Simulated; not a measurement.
# CdSi2: a trial structure relaxed, part 2 of 2

Aim: relax CdSi2 from this start, ThSi2 type (I4_1/amd, No. 141), and see where it ends.

DFT PBE, scalar-relativistic, plane waves, PAW. Earlier steps stand in the parts before.

## Step 4: Relaxing cell and atoms

input.yaml reads:

```yaml
crystal:
  lattice:
    - [-2.0320874325, 2.0320874325, 7.2415041116]
    - [2.0320874325, -2.0320874325, 7.2415041116]
    - [2.0320874325, 2.0320874325, -7.2415041116]
  atoms:
    - { symbol: Cd, position: [0.0, 0.0, 0.0] }
    - { symbol: Cd, position: [0.75, 0.25, 0.5] }
    - { symbol: Si, position: [0.4185924436, 0.4185924436, 0.0] }
    - { symbol: Si, position: [0.1685924436, 0.6685924436, 0.5] }
    - { symbol: Si, position: [0.3314075564, 0.8314075564, 0.5] }
    - { symbol: Si, position: [0.5814075564, 0.5814075564, 0.0] }
basis:
  ecutwfc: 420
kpoints:
  mp_grid: { grid: [14, 14, 14] }
hamiltonian:
  xc: pbe
scf:
  occupations: { method: gaussian, width: 0.1 }
output:
  forces: true
  stress: true
  eigenvalues: true
relax:
  adjacent_minimum: "off"
  f_tol: 0.01
  max_steps: 80
  cell: { stress_tol: 0.05 }
```

On the command line:

```sh
> dft run input.yaml --threads 1 --pin off --max-ram 2560MiB --backend cpu --events-out ev --progress --plain --runs-dir out
```

Standard output:

```text
Warning: RAYON_NUM_THREADS=1 ignored (pool sized by the plan → 1); use --threads N
basis.fft_grid_basis auto: the FFT boxes are laid along the combinations [[1, 0, 1], [0, 1, 1], [0, 0, 1]] of the cell's own vectors, 4.064, 4.064 and 7.791 Å long. The dense box has 30×30×54 points. Along the cell's own vectors, as sized, it would have 54×54×54, 3.24 times as many. Of the 16 symmetry operations that the crystal satisfies within crystal.symmetry.tolerance (time reversal apart; of a slab, those that keep its plane) the dense box along the cell's own vectors carries 16, and the one as laid loses 12 of those. basis.fft_grid_basis: typed keeps the cell's own vectors: state it where this run's energies or levels are differenced outside the engine with another run's, or held beside a run that keeps those vectors.
Engine: dft, x86_64-unknown-linux-gnu
Pseudopotentials: kind: paw
Pseudopotential: Cd, paw, valence charge 20, recommended cutoff 420 eV (normal), Cd.paw
Pseudopotential: Si, paw, valence charge 4, recommended cutoff 420 eV (normal), Si.paw
Functional definition: PBE
  parameter kappa = 0.804
  parameter beta = 0.06672455060314922
  exchange = pbe_x(kappa = kappa, mu = beta*pi^2/3)
  correlation = pbe_c(beta = beta)
Crystal: 6 atoms, lattice volume = 119.612 Å³
Basis set: ecut = 420 eV, 2325 PW (Γ), FFT grids on a1+a3, a2+a3, a3, exchange–correlation on 60×60×108 points (8 copies of the dense FFT grid, shifted against one another)
Bands: 34, of which v1, the nominal top of the filled ones, is band 28 counted from 1 (27 counted from 0)
Symmetry: 16 space group operations
Space group: I41/amd (ITA 141), of the structure as read, at distance tolerance 4.9e-5 Å
k-points: 244 of 2744
Non-local potential: Cd, projectors of the file, l = 0: 3, l = 1: 2, l = 2: 2, l = 3: 1
Non-local potential: Si, projectors of the file, l = 0: 2, l = 1: 2, l = 2: 2
PAW form: soft (Blöchl's): semilocal exchange-correlation on the pseudo side does not see the compensation charge
PAW one-centre angular grid: Cd, 590 points (default); XC on 64 Gauss nodes
PAW one-centre angular grid: Si, 110 points (default); XC on 64 Gauss nodes
Initial density: superposition of atomic densities (neutral atoms: chi_scale 0, normalization atom), corrected by the library's trained network
Initial wavefunctions: pseudopotential atomic-orbital guess
Functional: x = pbe(κ = 0.804, μ = 0.2195149727645171), c = pbe(β = 0.06672455060314922)
SCF iter   1: F=—  HF=-19049.551813 eV  |F-HF|=—  |Δ(HF+E_count)|=         —  Δρ=2.48e-3  dr2=1.15e-2  ethr=1.77e-3  ⟨swp⟩=6.0  Hψ=33963  notcnv=0
preconditioner: auto → Kerker (q_TF=auto, 2.404 Å⁻¹)  [metal: Δε(μ)=0.011 eV  Ē_g=8.897 eV  σ=0.100 eV  W_gap=0.06  n_scr=32 (ndim 8)  ℏωp=21.5 eV  f_vac=0.000  D(μ)=3.01/eV (n_scr^D=20)]
SCF iter   2: F=—  HF=-19049.552486 eV  |F-HF|=—  |Δ(HF+E_count)|=   6.73e-4  Δρ=1.49e-3  dr2=3.96e-3  ethr=2.05e-5  ⟨swp⟩=2.0  Hψ=13787  notcnv=0
SCF iter   3: F=—  HF=-19049.551920 eV  |F-HF|=—  |Δ(HF+E_count)|=   5.66e-4  Δρ=4.76e-4  dr2=4.14e-4  ethr=7.07e-6  ⟨swp⟩=2.0  Hψ=9680  notcnv=0
SCF iter   4: F=—  HF=-19049.551812 eV  |F-HF|=—  |Δ(HF+E_count)|=   1.08e-4  Δρ=1.19e-4  dr2=2.05e-5  ethr=7.40e-7  ⟨swp⟩=2.1  Hψ=12284  notcnv=0
SCF iter   5: F=—  HF=-19049.551855 eV  |F-HF|=—  |Δ(HF+E_count)|=   4.27e-5  Δρ=4.04e-5  dr2=1.45e-6  ethr=3.66e-8  ⟨swp⟩=2.0  Hψ=12954  notcnv=0
SCF iter   6: F=—  HF=-19049.551855 eV  |F-HF|=—  |Δ(HF+E_count)|=   1.56e-7  Δρ=1.11e-5  dr2=1.56e-7  ethr=2.59e-9  ⟨swp⟩=2.5  Hψ=14833  notcnv=0
SCF iter   7: F=-19049.551855 eV  HF=-19049.551855 eV  |F-HF|=5.93e-10  |Δ(HF+E_count)|=   3.80e-8  Δρ=2.17e-6  dr2=4.98e-9  ethr=1.79e-10  ⟨swp⟩=7.6  Hψ=31413  notcnv=0
SCF 1 converged in 7 iterations: F = -19049.551855 eV  dr2 = 4.98e-9
relax step   1: F+E_penalty+E_count = -19049.55185485 eV  Δ(F+E_penalty+E_count) = +0.000e0 eV  max|allowed force component| = 1.453e-2 eV/Å  Δτ_max = 0.0000 Å  P = -0.365 GPa  Ω = 119.612 Å³  (7 SCF iters, dr2 threshold 1.00e-7 eV, accepted)
Crystal: 6 atoms, lattice volume = 119.243 Å³
Basis set: ecut = 420 eV, 2317 PW (Γ), FFT grids on a1+a3, a2+a3, a3, exchange–correlation on 60×60×108 points (8 copies of the dense FFT grid, shifted against one another)
Initial density: handed on by an earlier stage of this run
Initial wavefunctions: those handed on with the density
iter 1 solved again at ethr=3.30e-7 eV; its pass at ethr=3.10e-3 eV (dr2=1.85e-4 eV) is discarded
SCF iter   1: F=—  HF=-19049.553803 eV  |F-HF|=—  |Δ(HF+E_count)|=         —  Δρ=3.55e-4  dr2=2.06e-4  ethr=3.30e-7  ⟨swp⟩=2.1  Hψ=38844  notcnv=0
preconditioner: auto → Kerker (q_TF=auto, 2.405 Å⁻¹)  [metal: Δε(μ)=0.007 eV  Ē_g=8.872 eV  σ=0.100 eV  W_gap=0.04  n_scr=32 (ndim 8)  ℏωp=21.5 eV  f_vac=0.000  D(μ)=3.00/eV (n_scr^D=20)]
SCF iter   2: F=—  HF=-19049.553797 eV  |F-HF|=—  |Δ(HF+E_count)|=   5.99e-6  Δρ=2.16e-4  dr2=7.88e-5  ethr=3.30e-7  ⟨swp⟩=1.0  Hψ=8298  notcnv=0
SCF iter   3: F=—  HF=-19049.553771 eV  |F-HF|=—  |Δ(HF+E_count)|=   2.58e-5  Δρ=3.89e-5  dr2=2.44e-6  ethr=1.41e-7  ⟨swp⟩=2.0  Hψ=12252  notcnv=0
SCF iter   4: F=-19049.553771 eV  HF=-19049.553771 eV  |F-HF|=5.10e-8  |Δ(HF+E_count)|=   6.34e-7  Δρ=1.52e-5  dr2=3.51e-7  ethr=1.07e-9  ⟨swp⟩=5.8  Hψ=34684  notcnv=0
SCF 2 converged in 4 iterations: F = -19049.553771 eV  dr2 = 3.51e-7
relax step   2: F+E_penalty+E_count = -19049.55377062 eV  Δ(F+E_penalty+E_count) = -1.916e-3 eV  max|allowed force component| = 2.819e-3 eV/Å  Δτ_max = 0.0015 Å  P = -0.124 GPa  Ω = 119.243 Å³  energy of the carried Pulay correction = +8.199e-5 eV  (4 SCF iters, dr2 threshold 6.00e-7 eV, accepted)
Crystal: 6 atoms, lattice volume = 118.702 Å³
Basis set: ecut = 420 eV, 2283 PW (Γ), FFT grids on a1+a3, a2+a3, a3, exchange–correlation on 60×60×108 points (8 copies of the dense FFT grid, shifted against one another)
iter 1 solved again at ethr=4.88e-6 eV; its pass at ethr=3.10e-3 eV (dr2=2.73e-3 eV) is discarded
SCF iter   1: F=—  HF=-19049.559717 eV  |F-HF|=—  |Δ(HF+E_count)|=         —  Δρ=1.40e-3  dr2=2.80e-3  ethr=4.88e-6  ⟨swp⟩=1.5  Hψ=40447  notcnv=0
preconditioner: auto → Kerker (q_TF=auto, 2.407 Å⁻¹)  [metal: Δε(μ)=0.006 eV  Ē_g=8.898 eV  σ=0.100 eV  W_gap=0.03  n_scr=32 (ndim 8)  ℏωp=21.6 eV  f_vac=0.000  D(μ)=2.85/eV (n_scr^D=20)]
SCF iter   2: F=—  HF=-19049.559247 eV  |F-HF|=—  |Δ(HF+E_count)|=   4.70e-4  Δρ=8.95e-4  dr2=1.21e-3  ethr=4.88e-6  ⟨swp⟩=1.0  Hψ=8296  notcnv=0
SCF iter   3: F=—  HF=-19049.558911 eV  |F-HF|=—  |Δ(HF+E_count)|=   3.36e-4  Δρ=1.13e-4  dr2=1.39e-5  ethr=2.17e-6  ⟨swp⟩=2.0  Hψ=12450  notcnv=0
SCF iter   4: F=—  HF=-19049.558936 eV  |F-HF|=—  |Δ(HF+E_count)|=   2.48e-5  Δρ=2.71e-5  dr2=1.46e-6  ethr=2.48e-8  ⟨swp⟩=1.6  Hψ=9438  notcnv=0
SCF iter   5: F=-19049.558936 eV  HF=-19049.558936 eV  |F-HF|=4.05e-9  |Δ(HF+E_count)|=   3.84e-9  Δρ=7.86e-6  dr2=5.47e-8  ethr=1.04e-9  ⟨swp⟩=6.0  Hψ=35228  notcnv=0
SCF 3 converged in 5 iterations: F = -19049.558936 eV  dr2 = 5.47e-8
relax step   3: F+E_penalty+E_count = -19049.55893613 eV  Δ(F+E_penalty+E_count) = -5.166e-3 eV  max|allowed force component| = 8.682e-2 eV/Å  Δτ_max = 0.0107 Å  P = +0.461 GPa  Ω = 118.702 Å³  energy of the carried Pulay correction = +2.027e-4 eV  (5 SCF iters, dr2 threshold 5.81e-7 eV, accepted)
[... 11 lines left out ...]
relax step   4: F+E_penalty+E_count = -19049.55613517 eV  Δ(F+E_penalty+E_count) = +2.801e-3 eV  max|allowed force component| = 2.734e-1 eV/Å  Δτ_max = 0.0267 Å  P = +1.376 GPa  Ω = 118.545 Å³  energy of the carried Pulay correction = +2.378e-4 eV  (6 SCF iters, dr2 threshold 5.83e-7 eV, rejected (line search))
[... 13 lines left out ...]
relax step   5: F+E_penalty+E_count = -19049.56663532 eV  Δ(F+E_penalty+E_count) = -7.699e-3 eV  max|allowed force component| = 4.919e-2 eV/Å  Δτ_max = 0.0210 Å  P = +0.526 GPa  Ω = 119.288 Å³  energy of the carried Pulay correction = +7.197e-5 eV  (8 SCF iters, accepted)
[... 10 lines left out ...]
relax step   6: F+E_penalty+E_count = -19049.57188375 eV  Δ(F+E_penalty+E_count) = -5.248e-3 eV  max|allowed force component| = 4.355e-2 eV/Å  Δτ_max = 0.0269 Å  P = +0.439 GPa  Ω = 120.579 Å³  energy of the carried Pulay correction = -2.137e-4 eV  (5 SCF iters, dr2 threshold 6.00e-7 eV, accepted)
[... 10 lines left out ...]
relax step   7: F+E_penalty+E_count = -19049.57293107 eV  Δ(F+E_penalty+E_count) = -1.047e-3 eV  max|allowed force component| = 2.375e-3 eV/Å  Δτ_max = 0.0038 Å  P = -0.140 GPa  Ω = 121.407 Å³  energy of the carried Pulay correction = -3.953e-4 eV  (5 SCF iters, dr2 threshold 6.00e-7 eV, accepted)
[... 8 lines left out ...]
relax step   8: F+E_penalty+E_count = -19049.57317347 eV  Δ(F+E_penalty+E_count) = -2.424e-4 eV  max|allowed force component| = 6.028e-3 eV/Å  Δτ_max = 0.0045 Å  P = -0.004 GPa  Ω = 121.324 Å³  energy of the carried Pulay correction = -3.772e-4 eV  (4 SCF iters, dr2 threshold 1.56e-7 eV, accepted)
Basis set: ecut = 420 eV, 2315 PW (Γ), FFT grids on a1+a3, a2+a3, a3, exchange–correlation on 60×60×100 points (8 copies of the dense FFT grid, shifted against one another)
Initial wavefunctions: pseudopotential atomic-orbital guess (no wavefunctions were taken with the density)
iter 1 solved again at ethr=2.07e-7 eV; its pass at ethr=3.10e-3 eV (dr2=1.16e-4 eV) is discarded
SCF iter   1: F=—  HF=-19049.573802 eV  |F-HF|=—  |Δ(HF+E_count)|=         —  Δρ=9.18e-5  dr2=1.59e-6  ethr=2.07e-7  ⟨swp⟩=3.0  Hψ=55553  notcnv=0
preconditioner: auto → Kerker (q_TF=auto, 2.398 Å⁻¹)  [metal: Δε(μ)=0.005 eV  Ē_g=8.850 eV  σ=0.100 eV  W_gap=0.03  n_scr=32 (ndim 8)  ℏωp=21.3 eV  f_vac=0.000  D(μ)=2.20/eV (n_scr^D=10)]
SCF iter   2: F=—  HF=-19049.573859 eV  |F-HF|=—  |Δ(HF+E_count)|=   5.71e-5  Δρ=4.84e-5  dr2=4.54e-7  ethr=2.84e-9  ⟨swp⟩=2.2  Hψ=13354  notcnv=0
SCF iter   3: F=—  HF=-19049.573860 eV  |F-HF|=—  |Δ(HF+E_count)|=   1.45e-6  Δρ=2.28e-6  dr2=6.97e-9  ethr=8.11e-10  ⟨swp⟩=2.0  Hψ=13676  notcnv=0
SCF iter   4: F=—  HF=-19049.573860 eV  |F-HF|=—  |Δ(HF+E_count)|=   2.87e-9  Δρ=9.84e-7  dr2=1.47e-9  ethr=1.25e-11  ⟨swp⟩=2.8  Hψ=15263  notcnv=0
SCF iter   5: F=—  HF=-19049.573860 eV  |F-HF|=—  |Δ(HF+E_count)|=  1.56e-10  Δρ=2.93e-7  dr2=8.95e-11  ethr=2.63e-12  ⟨swp⟩=2.1  Hψ=13193  notcnv=0
SCF iter   6: F=-19049.573860 eV  HF=-19049.573860 eV  |F-HF|=7.28e-12  |Δ(HF+E_count)|=  2.55e-11  Δρ=8.73e-8  dr2=7.65e-12  ethr=1.00e-12  ⟨swp⟩=4.1  Hψ=28189  notcnv=0
SCF 9 converged in 6 iterations: F = -19049.573860 eV  dr2 = 7.65e-12
relax step   9: F+E_penalty+E_count = -19049.57386050 eV  Δ(F+E_penalty+E_count) = -6.870e-4 eV  max|allowed force component| = 5.860e-3 eV/Å  Δτ_max = 0.0000 Å  P = -0.001 GPa  Ω = 121.324 Å³  stress off target by 3.46e-3 GPa  SCF on the basis re-selected at this cell (its energy is not comparable with the rows above)  (6 SCF iters)
basis re-selected at this cell: Δ(F+E_penalty+E_count) = -6.870e-4 eV, ΔP = +0.003 GPa vs the last step (what re-selecting the basis moved, of the pressure what is left beyond the Pulay correction that the steps carried, after the strain that the cell walked since its last selection, with what the two solves' SCF thresholds leave and, on support functions, any second-order correction that the steps lacked; it is no measure of the basis error at this ecutwfc). The dense FFT grid was sized anew with the basis: this SCF ran on 30×30×50 points, the steps before it on 30×30×54, so part of this shift can come from that change (see relax.cell in the input reference). This SCF's stress stands 3.46e-3 GPa from its target on what of the cell is left free (relax.cell.stress_tol is 5.00e-2 GPa) and its largest allowed force component is 5.86e-3 eV/Å (relax.f_tol is 1.00e-2 eV/Å): within both
SCF converged after 6 iterations
Free energy (F): -19049.573860 eV
Harris-Foulkes:  -19049.573860 eV  (|F-HF|=7.28e-12)
Internal energy: -19049.562874 eV  (E = F + TS)
E sigma→0 (E₀):  -19049.568367 eV
Entropy (-TS):   -0.010986 eV (-1.831 meV/atom)
Fermi energy:    9.609940 eV
--- Per-component energies (eV) ---
  E_band       = -904.960137
  E_kinetic    = 1168.550661
  E_local      = -7871.801818  (includes V_loc(G=0)·N_el)
  E_nonlocal   = 168.243319
  E_hartree    = 3673.737012
  E_xc         = -573.674613
  E_vxc        = -629.416454  (∫ρ·V_xc dr)
  E_paw        = -10215.364262  (= ΣΔE_a)
  E_vpaw       = -1088.009728  (= ΣTr[D̂ρ^β])
  E_aug_tail   = 0.000053  (compensation charges beyond the density's cutoff)
  E_ewald      = -5399.253226
  E_smearing   = -0.010986  (= −TS)
  E_closure    = 0.000000  (closes the sum)
  Σ components = -19049.573860   (vs F -19049.573860, Δ=0.00e0)
--- Forces (eV/Å), atoms counted from 1 ---
  atom   1  Cd     0.00000000    -0.00000000     0.00000000
  atom   2  Cd    -0.00000000    -0.00000000     0.00000000
  atom   3  Si     0.00000000     0.00000000     0.00585973
  atom   4  Si     0.00000000     0.00000000     0.00585973
  atom   5  Si     0.00000000     0.00000000    -0.00585973
  atom   6  Si    -0.00000000    -0.00000000    -0.00585973
  max |Σ_I F_I| component: 2.78e-17 eV/Å
--- Stress (GPa, compression-positive) ---
       -0.003460       0.000000       0.000000
        0.000000      -0.003460       0.000000
        0.000000       0.000000       0.002907
  P = ⅓ Tr σ = -0.0013 GPa (-0.013 kbar)
--- Band table (eV; the first three rows and the last of 244) ---
  k-point 0: bands = ["-92.9870", "-92.9870", "-54.0458", "-54.0458", "-54.0457", "-54.0457", "-54.0428", "-54.0422", "-2.2446", "-0.0115", "0.5210", "0.9687", "1.0414", "1.0559", "1.0559", "1.0703", "1.0703", "1.0840", "1.1226", "1.1392", "2.1228", "6.1893", "6.1893", "7.3443", "7.5869", "7.5869", "7.7173", "8.5975", "8.7582", "10.5673", "11.0666", "12.4790", "12.4790", "13.4243"]
  k-point 1: bands = ["-92.9870", "-92.9870", "-54.0458", "-54.0458", "-54.0457", "-54.0457", "-54.0428", "-54.0422", "-2.1785", "-0.0056", "0.5540", "0.9750", "1.0367", "1.0389", "1.0511", "1.0555", "1.0719", "1.0823", "1.1171", "1.2355", "2.1144", "5.6897", "5.8376", "6.8615", "7.3495", "7.9504", "8.0147", "8.9997", "9.3921", "10.6335", "11.4358", "12.0750", "12.2469", "13.2756"]
  k-point 2: bands = ["-92.9870", "-92.9870", "-54.0458", "-54.0458", "-54.0458", "-54.0458", "-54.0428", "-54.0423", "-1.9865", "0.0226", "0.6153", "0.9950", "1.0067", "1.0206", "1.0541", "1.0543", "1.0699", "1.0801", "1.1057", "1.4437", "2.1073", "5.0640", "5.1398", "6.1122", "6.8529", "7.8909", "9.0960", "9.7728", "10.6219", "10.7881", "11.5613", "11.8026", "12.1499", "12.2243"]
  k-point 243: bands = ["-92.9870", "-92.9870", "-54.0458", "-54.0458", "-54.0457", "-54.0457", "-54.0425", "-54.0425", "-1.5434", "-1.5434", "0.9667", "0.9667", "0.9845", "0.9845", "1.0118", "1.0118", "1.1033", "1.1033", "1.1705", "1.1705", "4.5242", "4.5242", "5.8702", "5.8702", "7.6680", "7.6680", "8.6168", "8.6168", "10.3316", "10.3316", "10.5010", "10.5010", "12.5532", "12.5532"]
--- Relaxed structure (8 steps of the walk, 7 accepted, 1 SCFs on fresh bases) ---
  F+E_penalty+E_count = -19049.57386050 eV   max|allowed force component| = 5.860e-3 eV/Å   (the final SCF, on the basis selected at the relaxed cell)
  cell:  # Å, volume = 121.3240 Å³
    - [-2.103266798628368, 2.103266798628368, 6.856431688610911]
    - [2.103266798628368, -2.103266798628368, 6.856431688610911]
    - [2.103266798628368, 2.103266798628368, -6.856431688610911]
  atoms:
    - { symbol: Cd, position: [-3.243945830658232e-20, -3.2439458306582225e-20, 8.391619594315193e-35] }
    - { symbol: Cd, position: [0.75, 0.25, 0.5] }
    - { symbol: Si, position: [0.41439259321067407, 0.41439259321067407, 1.6166083406964488e-34] }
    - { symbol: Si, position: [0.16439259321067412, 0.6643925932106741, 0.5] }
    - { symbol: Si, position: [0.33560740678932593, 0.835607406789326, 0.5] }
    - { symbol: Si, position: [0.585607406789326, 0.585607406789326, -2.5747579693015395e-34] }
```

It took 3.9 min on 1 thread of Intel Xeon 6975P-C (Granite Rapids), shared host; peak memory 0.99 GiB.

Relaxation path:

| step | energy from step 1 (eV/cell) | largest force component (eV/Å) | pressure (GPa) | volume (Å³) |
| --- | --- | --- | --- | --- |
| 1 | 0.0000 | 0.0145 | -0.36 | 119.61 |
| 2 | -0.0019 | 0.0028 | -0.12 | 119.24 |
| 3 | -0.0071 | 0.0868 | 0.46 | 118.70 |
| 4 | -0.0043 | 0.2734 | 1.38 | 118.54 |
| 5 | -0.0148 | 0.0492 | 0.53 | 119.29 |
| 6 | -0.0200 | 0.0435 | 0.44 | 120.58 |
| 7 | -0.0211 | 0.0024 | -0.14 | 121.41 |
| 8 | -0.0213 | 0.0060 | 0.00 | 121.32 |
| 9 | -0.0220 | 0.0059 | 0.00 | 121.32 |

Step 1 is the start. Step 9 repeats the geometry before it on a plane-wave basis chosen anew for that cell, so its energy need not be comparable with the rows above. Step 4 was tried and not accepted.

Lengths and angles in the start's conventional setting:

|  | before | after | change |
| --- | --- | --- | --- |
| a (Å) | 4.064 | 4.207 | +3.5 % |
| b (Å) | 4.064 | 4.207 | +3.5 % |
| c (Å) | 14.483 | 13.713 | -5.3 % |
| volume (Å³/atom) | 19.94 | 20.22 | +1.4 % |
| shortest distance (Å) | 2.358 | 2.348 | -0.4 % |
| space group (0.01 Å) | I4_1/amd | I4_1/amd | same |

Forces and stress were held to the start's 16 operations: a distortion of lower symmetry was not tested.

## Step 5: Changed: ecutwfc 300 eV

input.yaml reads:

```yaml
crystal:
  lattice:
    - [-2.1032667986, 2.1032667986, 6.8564316886]
    - [2.1032667986, -2.1032667986, 6.8564316886]
    - [2.1032667986, 2.1032667986, -6.8564316886]
  atoms:
    - { symbol: Cd, position: [0.0, 0.0, 0.0] }
    - { symbol: Cd, position: [0.75, 0.25, 0.5] }
    - { symbol: Si, position: [0.4143925932, 0.4143925932, 0.0] }
    - { symbol: Si, position: [0.1643925932, 0.6643925932, 0.5] }
    - { symbol: Si, position: [0.3356074068, 0.8356074068, 0.5] }
    - { symbol: Si, position: [0.5856074068, 0.5856074068, 0.0] }
basis:
  ecutwfc: "300 eV"
kpoints:
  mp_grid: { grid: [14, 14, 14] }
hamiltonian:
  xc: pbe
scf:
  occupations: { method: gaussian, width: 0.1 }
output:
  forces: true
  eigenvalues: true
  stress: true
```

On the command line:

```sh
> dft run input.yaml --threads 1 --pin off --max-ram 2560MiB --backend cpu --events-out ev --progress --plain --runs-dir out
```

Standard output, shortened:

```text
Warning: basis.ecutwfc = 300 eV is below the records' recommended 420 eV, and the density's cutoff is lower with it unless basis.ecutrho_ratio is high enough to keep the records' density cutoff: compare with a run at a higher cutoff
Warning: RAYON_NUM_THREADS=1 ignored (pool sized by the plan → 1); use --threads N
[...]
Pseudopotentials: kind: paw
Pseudopotential: Cd, paw, valence charge 20, recommended cutoff 420 eV (normal), Cd.paw
Pseudopotential: Si, paw, valence charge 4, recommended cutoff 420 eV (normal), Si.paw
Functional definition: PBE
[...]
Crystal: 6 atoms, lattice volume = 121.324 Å³
Basis set: ecut = 300 eV, 1419 PW (Γ), FFT grids on a1+a3, a2+a3, a3, exchange–correlation on 48×48×90 points (8 copies of the dense FFT grid, shifted against one another)
Bands: 34, of which v1, the nominal top of the filled ones, is band 28 counted from 1 (27 counted from 0)
Symmetry: 16 space group operations
Space group: I41/amd (ITA 141), of the structure as read, at distance tolerance 5.0e-5 Å
k-points: 244 of 2744
[...]
SCF iter   1: F=—  HF=-19049.270363 eV  |F-HF|=—  |Δ(HF+E_count)|=         —  Δρ=3.78e-3  dr2=7.38e-3  ethr=1.77e-3  ⟨swp⟩=6.0  Hψ=32913  notcnv=0
[...]
SCF iter   6: F=-19049.271873 eV  HF=-19049.271873 eV  |F-HF|=3.77e-9  |Δ(HF+E_count)|=   1.08e-7  Δρ=3.34e-6  dr2=1.60e-8  ethr=1.79e-10  ⟨swp⟩=7.6  Hψ=35356  notcnv=0
[...]
SCF converged after 6 iterations
Free energy (F): -19049.271873 eV
[...]
E sigma→0 (E₀):  -19049.266385 eV
Entropy (-TS):   -0.010976 eV (-1.829 meV/atom)
Fermi energy:    9.613456 eV
[...]
--- Forces (eV/Å), atoms counted from 1 ---
  atom   1  Cd     0.00000000     0.00000000     0.00000000
  atom   2  Cd     0.00000000    -0.00000000     0.00000000
  atom   3  Si     0.00000000    -0.00000000     0.00667063
  atom   4  Si     0.00000000     0.00000000     0.00667063
  atom   5  Si    -0.00000000     0.00000000    -0.00667063
  atom   6  Si     0.00000000     0.00000000    -0.00667063
[...]
--- Stress (GPa, compression-positive) ---
        0.003744      -0.000000       0.000000
       -0.000000       0.003744       0.000000
        0.000000       0.000000       0.032123
  P = ⅓ Tr σ = 0.0132 GPa (0.132 kbar)
--- Band table (eV; the first three rows and the last of 244) ---
[...]
```

Wall time 13 s (1 thread of Intel Xeon 6975P-C (Granite Rapids), shared host); peak memory 0.68 GiB.

```csv
run,ending,energy change,pressure (GPa),gap (eV),force (eV/Å),cycles,time
step 4,converged,0,0.0,0.00,0.01,-,3.9 min
variant,converged,+50.3 meV/atom,0.0,0.00,0.01,6,13 s
```

Changing the cutoff moves the energy by +50.3 meV/atom. The lower cutoff gives the higher energy: the smaller basis describes the state less well. The log warns that the cutoff is under what these potentials recommend, so the shift is basis error. These settings are too coarse to quote as the system's properties.

## Step 6: Results

This closing draws on all 2 parts. Changes of volume or cell count from the first structure of part 1.

Formation energies count from the elements, computed with the same settings in runs not shown here.

```
                          quantity                                                                       value
               cell (conventional)  a = 4.207 Å, b = 4.207 Å, c = 13.713 Å, α = 90.00°, β = 90.00°, γ = 90.00°
                       space group                                                          I4_1/amd (No. 141)
                            volume                                                               20.22 Å³/atom
                   gap on the mesh                                                                none (metal)
formation energy from the elements                                                              +0.429 eV/atom
```

The space group stayed I4_1/amd, and from the first guess the volume went from 18.09 to 20.22 Å³/atom. The formation energy of +0.43 eV/atom is positive, so the elements lie lower than this structure; another structure of the compound can lie lower.
